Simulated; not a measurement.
**AgBr: levels of theory**

Aim: for AgBr, compare levels of theory; the runs are relaxing the atoms and harmonic vibrations.

Program: an electronic-structure code. Level of theory: DFT PBE, Gaussian basis def2-SVP, and further levels as typed in the inputs. These are calculated values, not measurements.

## 1. The system as given

Bond lengths: Ag1–Br2 2.390 Å.

Structure file:

```xyz
2

Ag    0.0000    0.0000    0.0000
Br    0.0000    0.0000    2.3900
```

## 2. Relaxing the atoms: AgBr

input.yaml reads:

```yaml
relax:
  f_tol: 0.001
  max_steps: 200
crystal:
  periodic: [false, false, false]
  atoms:
    - { symbol: Ag, position_ang: [0.0, 0.0, 0.0] }
    - { symbol: Br, position_ang: [0.0, 0.0, 2.39] }
basis:
  gaussian: { orbitals: def2-SVP }
hamiltonian:
  xc: pbe
```

The run is started by

```console
dft run input.yaml --threads 8 --pin off --max-ram 14336MiB --backend cpu --events-out ev --progress --plain --runs-dir out
```

Log (excerpt; [...] marks lines left out):

```text
Warning: RAYON_NUM_THREADS=8 ignored (pool sized by the plan → 8); use --threads N
[...]
Functional definition: PBE
[...]
627 factors; their error is unknown
[...]
mean field -74027.49472027 eV, -2720.4602533317 hartree, gradient 1.6e-5 eV, S^2 0.000000; 0 other end points of the search recorded, 0 dependent functions left out
[...]
reference -74027.49475679 eV, -2720.4602546737 hartree; 27, 27 occupied and 36, 36 virtual orbitals, 627 factors
relax step   1: F+E_penalty+E_count = -74027.49472027 eV  Δ(F+E_penalty+E_count) = +0.000e0 eV  max|allowed force component| = 2.903e-1 eV/Å  Δτ_max = 0.0000 Å  (25 SCF iters, accepted)
[...]
relax step   2: F+E_penalty+E_count = -74027.49875770 eV  Δ(F+E_penalty+E_count) = -4.037e-3 eV  max|allowed force component| = 1.878e-2 eV/Å  Δτ_max = 0.0152 Å  (25 SCF iters, accepted)
[...]
relax step   3: F+E_penalty+E_count = -74027.49877619 eV  Δ(F+E_penalty+E_count) = -1.849e-5 eV  max|allowed force component| = 6.340e-5 eV/Å  Δτ_max = 0.0010 Å  (26 SCF iters, accepted)
627 factors; their error is unknown
[...]
mean field -74027.49877619 eV, -2720.4604023841 hartree, gradient 3.1e-5 eV, S^2 0.000000; 1 other end points of the search recorded, 0 dependent functions left out
[...]
reference -74027.49881278 eV, -2720.4604037286 hartree; 27, 27 occupied and 36, 36 virtual orbitals, 627 factors
Total energy: -74027.49881278 eV, -2720.4604037286 hartree
Atom 0 at    -0.000000     0.000000    -0.014251 Å, force    -0.000000     0.000000    -0.000063 eV/Å
Atom 1 at     0.000000    -0.000000     2.404251 Å, force     0.000000    -0.000000     0.000063 eV/Å
Dipole moment:     0.000000    -0.000000    -0.920174 e Å
```

Run time: 1.1 s. Hardware: 8 threads of AMD EPYC 7R13 (Zen 3), shared host; peak memory 0.14 GiB.

Step by step:

```csv
step,E - E(step 1) (eV),largest force component (eV/Å)
1,0.0000,0.2903
2,-0.0040,0.0188
3,-0.0041,0.0001
```

Step 1 is the start.

Before: Bond lengths: Ag1–Br2 2.390 Å.

After: Bond lengths: Ag1–Br2 2.419 Å.

## 3. Harmonic vibrations

It takes the final geometry of step 2.

input.yaml reads:

```yaml
crystal:
  periodic: [false, false, false]
  atoms:
    - { symbol: Ag, position_ang: [0.0, 0.0, -0.01425119] }
    - { symbol: Br, position_ang: [0.0, 0.0, 2.40425119] }
basis:
  gaussian: { orbitals: def2-SVP }
hamiltonian:
  xc: pbe
phonons: {}
```

The run is started by

```console
dft run input.yaml --threads 8 --pin off --max-ram 14336MiB --backend cpu --events-out ev --progress --plain --runs-dir out
```

Log (excerpt; [...] marks lines left out):

```text
Warning: RAYON_NUM_THREADS=8 ignored (pool sized by the plan → 8); use --threads N
[...]
[... 1 set-up line as earlier in the session ...]
[...]
627 factors; their error is unknown
[...]
mean field -74027.49877619 eV, -2720.4604023841 hartree, gradient 1.8e-5 eV, S^2 0.000000; 0 other end points of the search recorded, 0 dependent functions left out
[...]
reference -74027.49881278 eV, -2720.4604037286 hartree; 27, 27 occupied and 36, 36 virtual orbitals, 627 factors
[...]
reference -74027.49878255 eV, -2720.4604026177 hartree; 27, 27 occupied and 36, 36 virtual orbitals, 627 factors
Total energy: -74027.49881278 eV, -2720.4604037286 hartree
Atom 0 at     0.000000     0.000000    -0.014251 Å, force    -0.000000     0.000000    -0.000064 eV/Å
Atom 1 at     0.000000     0.000000     2.404251 Å, force     0.000000     0.000000     0.000064 eV/Å
Dipole moment:    -0.000000    -0.000000    -0.920173 e Å
Vibrations: 238.32 cm⁻¹, zero-point energy 0.014774 eV
```

It took 2.4 s on 8 threads of AMD EPYC 7R13 (Zen 3), shared host; peak memory 0.12 GiB.

Harmonic frequencies from the force constants, with rigid motions projected out (i: imaginary):

```tsv
mode	cm⁻¹
1	240
```

## 4. Relaxing the atoms: Hartree-Fock, Gaussian basis def2-TZVPP

input.yaml reads:

```yaml
relax:
  f_tol: 0.001
  max_steps: 200
crystal:
  periodic: [false, false, false]
  atoms:
    - { symbol: Ag, position_ang: [0.0, 0.0, 0.0] }
    - { symbol: Br, position_ang: [0.0, 0.0, 2.39] }
basis:
  gaussian: { orbitals: def2-TZVPP }
hamiltonian:
  xc: hf
```

The run is started by

```console
dft run input.yaml --threads 8 --pin off --max-ram 14336MiB --backend cpu --events-out ev --progress --plain --runs-dir out
```

Log (excerpt; [...] marks lines left out):

```text
Warning: RAYON_NUM_THREADS=8 ignored (pool sized by the plan → 8); use --threads N
[...]
Functional definition: HF
[...]
779 factors; integrals over basis functions are off by at most 3.1e-4 eV
[...]
mean field -73976.55849246 eV, -2718.5883814855 hartree, gradient 1.6e-5 eV, S^2 0.000000; 0 other end points of the search recorded, 0 dependent functions left out
[...]
reference -73976.55849246 eV, -2718.5883814855 hartree; 27, 27 occupied and 77, 77 virtual orbitals, 779 factors
[...]
reference -73976.62070065 eV, -2718.5906675944 hartree; 27, 27 occupied and 77, 77 virtual orbitals, 779 factors
Total energy: -73976.62070065 eV, -2718.5906675944 hartree
Atom 0 at     0.000000     0.000000    -0.057138 Å, force     0.000000     0.000000    -0.000063 eV/Å
Atom 1 at    -0.000000    -0.000000     2.447138 Å, force    -0.000000    -0.000000     0.000063 eV/Å
Dipole moment:    -0.000000     0.000000    -1.537610 e Å
```

Wall time 2.7 s (8 threads of AMD EPYC 7R13 (Zen 3), shared host); peak memory 0.2 GiB.

Relaxation path:

```csv
step,E - E(step 1) (eV),largest force component (eV/Å)
1,0.0000,1.1736
2,-0.0619,0.0718
3,-0.0622,0.0036
4,-0.0622,0.0001
```

Step 1 is the start.

Before: Bond lengths: Ag1–Br2 2.390 Å.

After: Bond lengths: Ag1–Br2 2.504 Å.

## 5. Harmonic vibrations

It takes the final geometry of step 4.

input.yaml reads:

```yaml
crystal:
  periodic: [false, false, false]
  atoms:
    - { symbol: Ag, position_ang: [0.0, 0.0, -0.05713829] }
    - { symbol: Br, position_ang: [0.0, 0.0, 2.44713829] }
basis:
  gaussian: { orbitals: def2-TZVPP }
hamiltonian:
  xc: hf
phonons: {}
```

The run is started by

```console
dft run input.yaml --threads 8 --pin off --max-ram 14336MiB --backend cpu --events-out ev --progress --plain --runs-dir out
```

Log (excerpt; [...] marks lines left out):

```text
Warning: RAYON_NUM_THREADS=8 ignored (pool sized by the plan → 8); use --threads N
[...]
[... 1 set-up line as earlier in the session ...]
[...]
781 factors; integrals over basis functions are off by at most 3.2e-4 eV
[...]
mean field -73976.62072089 eV, -2718.5906683382 hartree, gradient 1.5e-5 eV, S^2 0.000000; 0 other end points of the search recorded, 0 dependent functions left out
[...]
reference -73976.62072089 eV, -2718.5906683382 hartree; 27, 27 occupied and 77, 77 virtual orbitals, 781 factors
[...]
reference -73976.62069492 eV, -2718.5906673840 hartree; 27, 27 occupied and 77, 77 virtual orbitals, 781 factors
Total energy: -73976.62072089 eV, -2718.5906683382 hartree
Atom 0 at     0.000000     0.000000    -0.057138 Å, force    -0.000000     0.000000    -0.000127 eV/Å
Atom 1 at     0.000000     0.000000     2.447138 Å, force     0.000000    -0.000000     0.000127 eV/Å
Dipole moment:    -0.000000    -0.000000    -1.537609 e Å
Vibrations: 220.15 cm⁻¹, zero-point energy 0.013647 eV
```

It took 5.4 s on 8 threads of AMD EPYC 7R13 (Zen 3), shared host; peak memory 0.2 GiB.

Harmonic frequencies from the force constants, with rigid motions projected out (i: imaginary):

```tsv
mode	cm⁻¹
1	221
```

## 6. Relaxing the atoms: PBE, Gaussian basis def2-TZVPP

input.yaml reads:

```yaml
relax:
  f_tol: 0.001
  max_steps: 200
crystal:
  periodic: [false, false, false]
  atoms:
    - { symbol: Ag, position_ang: [0.0, 0.0, 0.0] }
    - { symbol: Br, position_ang: [0.0, 0.0, 2.39] }
basis:
  gaussian: { orbitals: def2-TZVPP }
hamiltonian:
  xc: pbe
```

The run is started by

```console
dft run input.yaml --threads 8 --pin off --max-ram 14336MiB --backend cpu --events-out ev --progress --plain --runs-dir out
```

Log (excerpt; [...] marks lines left out):

```text
Warning: RAYON_NUM_THREADS=8 ignored (pool sized by the plan → 8); use --threads N
[...]
[... 1 set-up line as earlier in the session ...]
[...]
720 factors; their error is unknown
[...]
mean field -74037.05359833 eV, -2720.8115356212 hartree, gradient 6.7e-5 eV, S^2 0.000000; 0 other end points of the search recorded, 0 dependent functions left out
[...]
reference -74037.05363645 eV, -2720.8115370221 hartree; 27, 27 occupied and 77, 77 virtual orbitals, 720 factors
[...]
reference -74037.05507401 eV, -2720.8115898513 hartree; 27, 27 occupied and 77, 77 virtual orbitals, 720 factors
Total energy: -74037.05507401 eV, -2720.8115898513 hartree
Atom 0 at    -0.000000    -0.000000    -0.008638 Å, force     0.000000     0.000000     0.000004 eV/Å
Atom 1 at     0.000000     0.000000     2.398638 Å, force     0.000000     0.000000    -0.000004 eV/Å
Dipole moment:     0.000000     0.000000    -0.962838 e Å
```

Wall time 1.7 s (8 threads of AMD EPYC 7R13 (Zen 3), shared host); peak memory 0.19 GiB.

Step by step:

```
step  energy from step 1 (eV)  largest force component (eV/Å)
   1                   0.0000                          0.1685
   2                  -0.0014                          0.0039
   3                  -0.0014                          0.0000
```

Step 1 is the start.

Before: Bond lengths: Ag1–Br2 2.390 Å.

After: Bond lengths: Ag1–Br2 2.407 Å.

## 7. Harmonic vibrations

It takes the final geometry of step 6.

input.yaml reads:

```yaml
crystal:
  periodic: [false, false, false]
  atoms:
    - { symbol: Ag, position_ang: [0.0, 0.0, -0.00863847] }
    - { symbol: Br, position_ang: [0.0, 0.0, 2.39863847] }
basis:
  gaussian: { orbitals: def2-TZVPP }
hamiltonian:
  xc: pbe
phonons: {}
```

The run is started by

```console
dft run input.yaml --threads 8 --pin off --max-ram 14336MiB --backend cpu --events-out ev --progress --plain --runs-dir out
```

Log (excerpt; [...] marks lines left out):

```text
Warning: RAYON_NUM_THREADS=8 ignored (pool sized by the plan → 8); use --threads N
[...]
[... 1 set-up line as earlier in the session ...]
[...]
720 factors; their error is unknown
[...]
mean field -74037.05503583 eV, -2720.8115884485 hartree, gradient 5.3e-5 eV, S^2 0.000000; 0 other end points of the search recorded, 0 dependent functions left out
[...]
reference -74037.05507401 eV, -2720.8115898513 hartree; 27, 27 occupied and 77, 77 virtual orbitals, 720 factors
[...]
reference -74037.05504454 eV, -2720.8115887684 hartree; 27, 27 occupied and 77, 77 virtual orbitals, 720 factors
Total energy: -74037.05507401 eV, -2720.8115898513 hartree
Atom 0 at     0.000000     0.000000    -0.008638 Å, force     0.000000     0.000000     0.000004 eV/Å
Atom 1 at     0.000000     0.000000     2.398638 Å, force     0.000000     0.000000    -0.000004 eV/Å
Dipole moment:    -0.000000     0.000000    -0.962841 e Å
Vibrations: 235.93 cm⁻¹, zero-point energy 0.014626 eV
```

Wall time 3.9 s (8 threads of AMD EPYC 7R13 (Zen 3), shared host); peak memory 0.14 GiB.

Harmonic frequencies from the force constants, with rigid motions projected out (i: imaginary):

```tsv
mode	cm⁻¹
1	237
```

## 8. Relaxing the atoms: r2SCAN, Gaussian basis def2-TZVPP

input.yaml reads:

```yaml
relax:
  f_tol: 0.001
  max_steps: 200
crystal:
  periodic: [false, false, false]
  atoms:
    - { symbol: Ag, position_ang: [0.0, 0.0, 0.0] }
    - { symbol: Br, position_ang: [0.0, 0.0, 2.39] }
basis:
  gaussian: { orbitals: def2-TZVPP }
hamiltonian:
  xc: r2scan
```

The run is started by

```console
dft run input.yaml --threads 8 --pin off --max-ram 14336MiB --backend cpu --events-out ev --progress --plain --runs-dir out
```

Log (excerpt; [...] marks lines left out):

```text
Warning: RAYON_NUM_THREADS=8 ignored (pool sized by the plan → 8); use --threads N
[...]
Functional definition: r2SCAN
[...]
720 factors; their error is unknown
[...]
mean field -74048.14862895 eV, -2721.2192704759 hartree, gradient 6.2e-6 eV, S^2 0.000000; 0 other end points of the search recorded, 0 dependent functions left out
[...]
reference -74048.14864197 eV, -2721.2192709546 hartree; 27, 27 occupied and 77, 77 virtual orbitals, 720 factors
[...]
reference -74048.14873139 eV, -2721.2192742405 hartree; 27, 27 occupied and 77, 77 virtual orbitals, 720 factors
Total energy: -74048.14873139 eV, -2721.2192742405 hartree
Atom 0 at     0.000000    -0.000000    -0.002106 Å, force    -0.000000     0.000000     0.000000 eV/Å
Atom 1 at    -0.000000     0.000000     2.392106 Å, force     0.000000    -0.000000    -0.000000 eV/Å
Dipole moment:     0.000000    -0.000000    -1.058534 e Å
```

Run time: 2.9 s. Hardware: 8 threads of AMD EPYC 7R13 (Zen 3), shared host; peak memory 0.21 GiB.

Step by step:

| step | energy from step 1 (eV) | largest force component (eV/Å) |
| --- | --- | --- |
| 1 | 0.0000 | 0.0426 |
| 2 | -0.0001 | 0.0026 |
| 3 | -0.0001 | 0.0000 |

Step 1 is the start.

Before: Bond lengths: Ag1–Br2 2.390 Å.

After: Bond lengths: Ag1–Br2 2.394 Å.

## 9. Harmonic vibrations

It takes the final geometry of step 8.

input.yaml reads:

```yaml
crystal:
  periodic: [false, false, false]
  atoms:
    - { symbol: Ag, position_ang: [0.0, 0.0, -0.00210628] }
    - { symbol: Br, position_ang: [0.0, 0.0, 2.39210628] }
basis:
  gaussian: { orbitals: def2-TZVPP }
hamiltonian:
  xc: r2scan
phonons: {}
```

The run is started by

```console
dft run input.yaml --threads 8 --pin off --max-ram 14336MiB --backend cpu --events-out ev --progress --plain --runs-dir out
```

Log (excerpt; [...] marks lines left out):

```text
Warning: RAYON_NUM_THREADS=8 ignored (pool sized by the plan → 8); use --threads N
[...]
[... 1 set-up line as earlier in the session ...]
[...]
720 factors; their error is unknown
[...]
mean field -74048.14871835 eV, -2721.2192737616 hartree, gradient 6.7e-6 eV, S^2 0.000000; 0 other end points of the search recorded, 0 dependent functions left out
[...]
reference -74048.14873139 eV, -2721.2192742405 hartree; 27, 27 occupied and 77, 77 virtual orbitals, 720 factors
[...]
reference -74048.14869997 eV, -2721.2192730860 hartree; 27, 27 occupied and 77, 77 virtual orbitals, 720 factors
Total energy: -74048.14873139 eV, -2721.2192742405 hartree
Atom 0 at     0.000000     0.000000    -0.002106 Å, force    -0.000000     0.000000     0.000000 eV/Å
Atom 1 at     0.000000     0.000000     2.392106 Å, force    -0.000000    -0.000000    -0.000000 eV/Å
Dipole moment:    -0.000000     0.000000    -1.058534 e Å
Vibrations: 243.59 cm⁻¹, zero-point energy 0.015101 eV
```

Run time: 5.9 s. Hardware: 8 threads of AMD EPYC 7R13 (Zen 3), shared host; peak memory 0.18 GiB.

Harmonic frequencies from the force constants, with rigid motions projected out (i: imaginary):

```tsv
mode	cm⁻¹
1	245
```

## 10. Relaxing the atoms: B3LYP, Gaussian basis def2-TZVPP

input.yaml reads:

```yaml
relax:
  f_tol: 0.001
  max_steps: 200
crystal:
  periodic: [false, false, false]
  atoms:
    - { symbol: Ag, position_ang: [0.0, 0.0, 0.0] }
    - { symbol: Br, position_ang: [0.0, 0.0, 2.39] }
basis:
  gaussian: { orbitals: def2-TZVPP }
hamiltonian:
  xc: { name: B3LYP }
```

The run is started by

```console
dft run input.yaml --threads 8 --pin off --max-ram 14336MiB --backend cpu --events-out ev --progress --plain --runs-dir out
```

Log (excerpt; [...] marks lines left out):

```text
Warning: RAYON_NUM_THREADS=8 ignored (pool sized by the plan → 8); use --threads N
[...]
Functional definition: B3LYP
[...]
775 factors; their error is unknown
[...]
mean field -74049.50382800 eV, -2721.2690731224 hartree, gradient 3.4e-5 eV, S^2 0.000000; 0 other end points of the search recorded, 0 dependent functions left out
[...]
reference -74049.50402777 eV, -2721.2690804640 hartree; 27, 27 occupied and 77, 77 virtual orbitals, 775 factors
[...]
reference -74049.51242917 eV, -2721.2693892099 hartree; 27, 27 occupied and 77, 77 virtual orbitals, 775 factors
Total energy: -74049.51242917 eV, -2721.2693892099 hartree
Atom 0 at    -0.000000    -0.000000    -0.020870 Å, force     0.000000     0.000000    -0.000080 eV/Å
Atom 1 at     0.000000     0.000000     2.410870 Å, force    -0.000000    -0.000000     0.000080 eV/Å
Dipole moment:    -0.000000    -0.000000    -1.073756 e Å
```

Wall time 2.7 s (8 threads of AMD EPYC 7R13 (Zen 3), shared host); peak memory 0.22 GiB.

Relaxation path:

```csv
step,E - E(step 1) (eV),largest force component (eV/Å)
1,0.0000,0.4144
2,-0.0084,0.0159
3,-0.0084,0.0001
```

Step 1 is the start.

Before: Bond lengths: Ag1–Br2 2.390 Å.

After: Bond lengths: Ag1–Br2 2.432 Å.

## 11. Harmonic vibrations

It takes the final geometry of step 10.

input.yaml reads:

```yaml
crystal:
  periodic: [false, false, false]
  atoms:
    - { symbol: Ag, position_ang: [0.0, 0.0, -0.02087024] }
    - { symbol: Br, position_ang: [0.0, 0.0, 2.41087024] }
basis:
  gaussian: { orbitals: def2-TZVPP }
hamiltonian:
  xc: { name: B3LYP }
phonons: {}
```

The run is started by

```console
dft run input.yaml --threads 8 --pin off --max-ram 14336MiB --backend cpu --events-out ev --progress --plain --runs-dir out
```

Log (excerpt; [...] marks lines left out):

```text
Warning: RAYON_NUM_THREADS=8 ignored (pool sized by the plan → 8); use --threads N
[...]
[... 1 set-up line as earlier in the session ...]
[...]
775 factors; their error is unknown
[...]
mean field -74049.51222875 eV, -2721.2693818443 hartree, gradient 5.1e-5 eV, S^2 0.000000; 0 other end points of the search recorded, 0 dependent functions left out
[...]
reference -74049.51242917 eV, -2721.2693892099 hartree; 27, 27 occupied and 77, 77 virtual orbitals, 775 factors
[...]
reference -74049.51240043 eV, -2721.2693881535 hartree; 27, 27 occupied and 77, 77 virtual orbitals, 775 factors
Total energy: -74049.51242917 eV, -2721.2693892099 hartree
Atom 0 at     0.000000     0.000000    -0.020870 Å, force     0.000000     0.000000    -0.000081 eV/Å
Atom 1 at     0.000000     0.000000     2.410870 Å, force     0.000000    -0.000000     0.000081 eV/Å
Dipole moment:    -0.000000    -0.000000    -1.073755 e Å
Vibrations: 232.07 cm⁻¹, zero-point energy 0.014386 eV
```

Run time: 6.2 s. Hardware: 8 threads of AMD EPYC 7R13 (Zen 3), shared host; peak memory 0.21 GiB.

Harmonic frequencies from the force constants, with rigid motions projected out (i: imaginary):

```tsv
mode	cm⁻¹
1	233
```

## 12. Relaxing the atoms: PBE0, Gaussian basis def2-TZVPP

input.yaml reads:

```yaml
relax:
  f_tol: 0.001
  max_steps: 200
crystal:
  periodic: [false, false, false]
  atoms:
    - { symbol: Ag, position_ang: [0.0, 0.0, 0.0] }
    - { symbol: Br, position_ang: [0.0, 0.0, 2.39] }
basis:
  gaussian: { orbitals: def2-TZVPP }
hamiltonian:
  xc: pbe0
```

The run is started by

```console
dft run input.yaml --threads 8 --pin off --max-ram 14336MiB --backend cpu --events-out ev --progress --plain --runs-dir out
```

Log (excerpt; [...] marks lines left out):

```text
Warning: RAYON_NUM_THREADS=8 ignored (pool sized by the plan → 8); use --threads N
[...]
Functional definition: PBE0
[...]
799 factors; their error is unknown
[...]
mean field -74039.02873853 eV, -2720.8841206849 hartree, gradient 2.4e-5 eV, S^2 0.000000; 0 other end points of the search recorded, 0 dependent functions left out
[...]
reference -74039.02876791 eV, -2720.8841217646 hartree; 27, 27 occupied and 77, 77 virtual orbitals, 799 factors
[...]
reference -74039.03023977 eV, -2720.8841758544 hartree; 27, 27 occupied and 77, 77 virtual orbitals, 799 factors
Total energy: -74039.03023977 eV, -2720.8841758544 hartree
Atom 0 at     0.000000     0.000000    -0.008558 Å, force     0.000000    -0.000000    -0.000018 eV/Å
Atom 1 at    -0.000000    -0.000000     2.398558 Å, force    -0.000000     0.000000     0.000018 eV/Å
Dipole moment:    -0.000000    -0.000000    -1.125122 e Å
```

Run time: 2.5 s. Hardware: 8 threads of AMD EPYC 7R13 (Zen 3), shared host; peak memory 0.21 GiB.

The steps of the relaxation:

```
step  E - E(step 1) (eV)  largest force component (eV/Å)
   1              0.0000                          0.1740
   2             -0.0015                          0.0113
   3             -0.0015                          0.0000
```

Step 1 is the start.

Before: Bond lengths: Ag1–Br2 2.390 Å.

After: Bond lengths: Ag1–Br2 2.407 Å.

## 13. Harmonic vibrations

It takes the final geometry of step 12.

input.yaml reads:

```yaml
crystal:
  periodic: [false, false, false]
  atoms:
    - { symbol: Ag, position_ang: [0.0, 0.0, -0.00855816] }
    - { symbol: Br, position_ang: [0.0, 0.0, 2.39855816] }
basis:
  gaussian: { orbitals: def2-TZVPP }
hamiltonian:
  xc: pbe0
phonons: {}
```

The run is started by

```console
dft run input.yaml --threads 8 --pin off --max-ram 14336MiB --backend cpu --events-out ev --progress --plain --runs-dir out
```

Log (excerpt; [...] marks lines left out):

```text
Warning: RAYON_NUM_THREADS=8 ignored (pool sized by the plan → 8); use --threads N
[...]
[... 1 set-up line as earlier in the session ...]
[...]
799 factors; their error is unknown
[...]
mean field -74039.03021035 eV, -2720.8841747733 hartree, gradient 2.6e-5 eV, S^2 0.000000; 0 other end points of the search recorded, 0 dependent functions left out
[...]
reference -74039.03023977 eV, -2720.8841758544 hartree; 27, 27 occupied and 77, 77 virtual orbitals, 799 factors
[...]
reference -74039.03020896 eV, -2720.8841747222 hartree; 27, 27 occupied and 77, 77 virtual orbitals, 799 factors
Total energy: -74039.03023977 eV, -2720.8841758544 hartree
Atom 0 at     0.000000     0.000000    -0.008558 Å, force     0.000000    -0.000000    -0.000019 eV/Å
Atom 1 at     0.000000     0.000000     2.398558 Å, force    -0.000000    -0.000000     0.000019 eV/Å
Dipole moment:     0.000000    -0.000000    -1.125123 e Å
Vibrations: 241.05 cm⁻¹, zero-point energy 0.014943 eV
```

It took 6.7 s on 8 threads of AMD EPYC 7R13 (Zen 3), shared host; peak memory 0.21 GiB.

Harmonic frequencies from the force constants, with rigid motions projected out (i: imaginary):

```tsv
mode	cm⁻¹
1	242
```

[end of part 1 of 2]
